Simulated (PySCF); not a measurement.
# C₄N₄RuS₂: ligand-field states, spin distribution, part 2 of 2

PySCF 2.14.0. Atoms count from 0. The steps go on from the part before.

## 5. Ligand-field states: state-averaged CASSCF (stretch 1.5)

The job: settings as JSON, then the geometry in Å.

```
{"job": {"kind": "lf", "basis": {"metal": "x2c-TZVPall", "ligand": "x2c-SVPall"}, "nevpt": true, "max_cycle": 81}, "charge": 0, "metal": "Ru", "open_shell": "d4"}
Ru     0.000000     0.000000     0.000000
N      2.820000     0.000000     0.000000
C      4.575000     0.000000     0.000000
N     -2.820000     0.000000     0.000000
C     -4.575000     0.000000     0.000000
N      0.000000     2.820000     0.000000
C      0.000000     4.575000     0.000000
S      0.000000     7.020000     0.000000
N     -0.000000    -2.820000     0.000000
C     -0.000000    -4.575000     0.000000
S     -0.000000    -7.020000     0.000000
```

With the program's defaults for keys left out, this is: state-averaged CASSCF of the metal d shell, SC-NEVPT2 on the averaged canonical orbitals, state-interaction spin-orbit coupling.

Log:

```text
basis functions 211, electrons 128, active (4e, 5o)
stage 1: DIIS on the effective Fock matrix, level shift 0.30
cycle   1  E = -5687.7566811649  dE = -5.688e+03  max|g| = 1.664e+00
cycle   2  E = -5690.5750674992  dE = -2.818e+00  max|g| = 9.006e-01
cycle   3  E = -5691.5911400261  dE = -1.016e+00  max|g| = 3.232e-01
cycle   4  E = -5691.1193430341  dE =  4.718e-01  max|g| = 6.288e-01
cycle   5  E = -5689.6380975135  dE =  1.481e+00  max|g| = 1.376e+00
cycle   6  E = -5688.3469738023  dE =  1.291e+00  max|g| = 1.698e+00
cycle   7  E = -5687.6577746750  dE =  6.892e-01  max|g| = 1.517e+00
cycle   8  E = -5687.4327498973  dE =  2.250e-01  max|g| = 1.558e+00
cycle   9  E = -5687.3858904599  dE =  4.686e-02  max|g| = 1.566e+00
cycle  10  E = -5687.3954845437  dE = -9.594e-03  max|g| = 1.562e+00
cycle  11  E = -5687.4479071351  dE = -5.242e-02  max|g| = 1.554e+00
cycle  12  E = -5687.5967105294  dE = -1.488e-01  max|g| = 1.522e+00
cycle  13  E = -5688.0469190670  dE = -4.502e-01  max|g| = 1.425e+00
cycle  14  E = -5688.8945939917  dE = -8.477e-01  max|g| = 1.648e+00
cycle  15  E = -5691.6436746563  dE = -2.749e+00  max|g| = 2.977e-01
stage 2: quasi-Newton rotations from the point of smallest gradient
cycle  17  E = -5691.8208258112  dE = -1.772e-01  max|g| = 2.326e-01
cycle  18  E = -5691.8377023857  dE = -1.688e-02  max|g| = 2.229e-01
cycle  19  E = -5691.8719855831  dE = -3.428e-02  max|g| = 1.479e-01
cycle  20  E = -5691.8852292733  dE = -1.324e-02  max|g| = 9.631e-02
cycle  23  E = -5691.8995749637  dE = -1.435e-02  max|g| = 7.934e-02
cycle  25  E = -5691.9068732130  dE = -7.298e-03  max|g| = 5.006e-02
cycle  26  E = -5691.9286232038  dE = -2.175e-02  max|g| = 7.505e-02
cycle  27  E = -5691.9574021750  dE = -2.878e-02  max|g| = 9.264e-02
cycle  28  E = -5691.9761929342  dE = -1.879e-02  max|g| = 1.010e-01
cycle  30  E = -5692.0084000986  dE = -3.221e-02  max|g| = 1.581e-01
[... 37 cycles left out ...]
cycle  71  E = -5692.1857956177  dE = -3.852e-06  max|g| = 7.162e-04
cycle  72  E = -5692.1857998651  dE = -4.247e-06  max|g| = 5.062e-04
cycle  73  E = -5692.1858077755  dE = -7.910e-06  max|g| = 5.917e-04
cycle  74  E = -5692.1858135004  dE = -5.725e-06  max|g| = 1.160e-03
cycle  75  E = -5692.1858212251  dE = -7.725e-06  max|g| = 8.726e-04
cycle  76  E = -5692.1858278050  dE = -6.580e-06  max|g| = 8.750e-04
cycle  77  E = -5692.1858303022  dE = -2.497e-06  max|g| = 7.282e-04
cycle  79  E = -5692.1858311570  dE = -8.547e-07  max|g| = 1.233e-03
cycle  80  E = -5692.1858331090  dE = -1.952e-06  max|g| = 4.259e-04
cycle  81  E = -5692.1858340859  dE = -9.769e-07  max|g| = 3.022e-04
not converged, last average energy = -5692.1858340859

 mult deg   label        CASSCF/cm-1   NEVPT2/cm-1
   1   1   1G                  0.0           0.0
   1   1   1F               -230.6       70155.5
   1   1   1G               -350.0       71369.5
   3   1   3G             -10754.0       81237.3
   1   1   1D               -135.2       82255.0
   1   1   1G              91516.1       86808.8
   3   1   3F              -7493.2       93170.3
   1   1   1I               1707.3       96183.2
   3   1   3F              -7777.8       98873.4
   3   1   3G              -7953.1       99171.8
   3   1   3F              -7282.3      100450.1
   3   1   3F             -10527.3      100982.5
   1   1   1G               1916.6      101263.7
   3   1   3H              66914.2      105462.0
   3   1   3P             -54232.6      106050.3
   1   1   1G              77389.9      106150.4
   5   1   5Ag            -54803.4      106309.1
   1   1   1I             -53524.2      106331.8
   3   1   3H             -53980.0      106347.4
   1   1   1D               2955.3      106639.7
   1   1   1F               2776.4      107355.4
   1   1   1G              45300.0      107706.9
   3   1   3G             -51461.9      108419.5
   1   1   1I             -51336.3      108494.0
   3   1   3H             -51464.1      108556.7
   1   1   1G               4313.3      108898.5
   1   1   1D               4137.6      109381.9
   5   1   5D             -51734.3      109383.7
   1   1   1S              18272.3      109785.6
   3   1   3F              45095.7      110424.3
   5   1   5D             -51646.4      110515.5
   3   1   3F             -51015.4      110959.1
   3   1   3G             -39737.4      111237.8
   3   1   3H             -50674.6      111369.0
   1   1   1I             -50145.9      111460.0
   5   1   5D             -40349.1      111483.4
   3   1   3G             -38011.2      112558.0
   5   1   5D             -38712.0      112621.8
   1   1   1D              18077.1      115224.6
   1   1   1F             -43729.5      115293.3
   3   1   3G             -43835.9      115557.0
   3   1   3F              65220.4      115800.5
   1   1   1D             -43570.3      116054.2
   3   1   3H             -43715.2      116314.7
   1   1   1G             -40697.5      118037.2
   3   1   3G             -40825.8      118338.9
   1   1   1F             -39343.7      118667.0
   1   1   1F             -41691.7      118690.9
   3   1   3G             -41810.9      118960.0
   3   1   3G             -39474.7      118968.3
   1   1   1G              74273.9      119708.3
   1   1   1G              75300.4      119994.2
   3   1   3F             -26279.3      122013.4
   1   1   1I             -26218.0      122092.2
   3   1   3H             -24537.0      122884.5
   1   1   1I             -24461.8      122968.3
   1   1   1I             -25524.7      123168.1
   1   1   1D              73087.5      123195.3
   1   1   1G             -23822.8      123691.3
   3   1   3F             -24441.9      123856.4

spin-orbit levels / cm-1
      0.00  x1  1G 1.00
  70135.53  x1  1F 1.00
  71354.63  x1  1G 1.00
  81200.65  x1  3G 1.00
  81210.73  x1  3G 1.00
  81216.93  x1  3G 1.00
  82229.65  x1  1D 1.00
  86737.77  x1  1G 1.00
  93122.84  x1  3F 0.99
  93157.16  x1  3F 1.00
  93175.44  x1  3F 1.00
  96154.32  x1  1I 0.98
  98640.86  x1  3F 0.90 3F 0.07
  98665.32  x1  3F 0.93 3F 0.05
  98819.23  x1  3F 0.95 3F 0.05
  99191.83  x1  3G 0.99
  99212.42  x1  3G 1.00
  99241.57  x1  3G 0.98
 100202.06  x1  3F 0.81 3F 0.18
 100226.02  x1  3F 0.76 3F 0.22
 100540.96  x1  3F 0.95 3F 0.05
 100989.12  x1  3F 0.63 1G 0.27 3F 0.10
 101124.51  x1  3F 0.75 3F 0.23
 101223.13  x1  3F 0.77 3F 0.15 3F 0.06
 101500.26  x1  1G 0.69 3F 0.31
 105314.89  x1  3H 0.84 1G 0.16
 105449.00  x1  3H 1.00
 105452.51  x1  3H 1.00
 105862.03  x1  3P 0.95 3G 0.04
 105891.24  x1  3P 0.94 3G 0.05
```

Wall time 58 s (1 thread of Intel Xeon 6975P-C, shared host); peak memory 0.68 GiB.

Why it failed: All coordinates were scaled by 1.50, and on that geometry the run did not converge. Cure: restore the coordinates. Numbers from the part that failed are no properties of the molecule.

## 6. The runs side by side

From the NEVPT2 states (cm⁻¹; the spread is that of the fitted one-electron ligand-field levels):

```csv
step,setting,ground state,next state,orbital spread,Racah B,ζ,"μ(eff), 300 K"
2,as given,5Ag,3B3g at 2874,57878,508,905,4.81
4,avg hs,3B3g,5Ag at 1308,57600,526,942,3.11
```

## 7. Results

What follows sums up all 2 parts.

| quantity | value |
| --- | --- |
| spin-orbit constant ζ (step 2, state-averaged CASSCF) | 905 cm⁻¹ |
| ground multiplicity, μ(eff) at 300 K (step 2, 4 donors at 1.88 Å) | 5, 4.81 μB |
| ground multiplicity, μ(eff) at 300 K (step 4, 4 donors at 1.88 Å) | 3, 3.11 μB |
| runs | 2 failed, 0 ended on unsound input |

In words: In step 2, χT goes from 0.27 at 2 K to 2.89 cm³ K/mol at 300 K, as higher levels fill or mix in. In step 4 the ground spin is not settled: NEVPT2 puts multiplicity 3 lowest, 1308 cm⁻¹ below multiplicity 5, and CASSCF favours 5. The bonding is strongly covalent, and an active space of the metal's shell alone is small for it, so these values are rough.
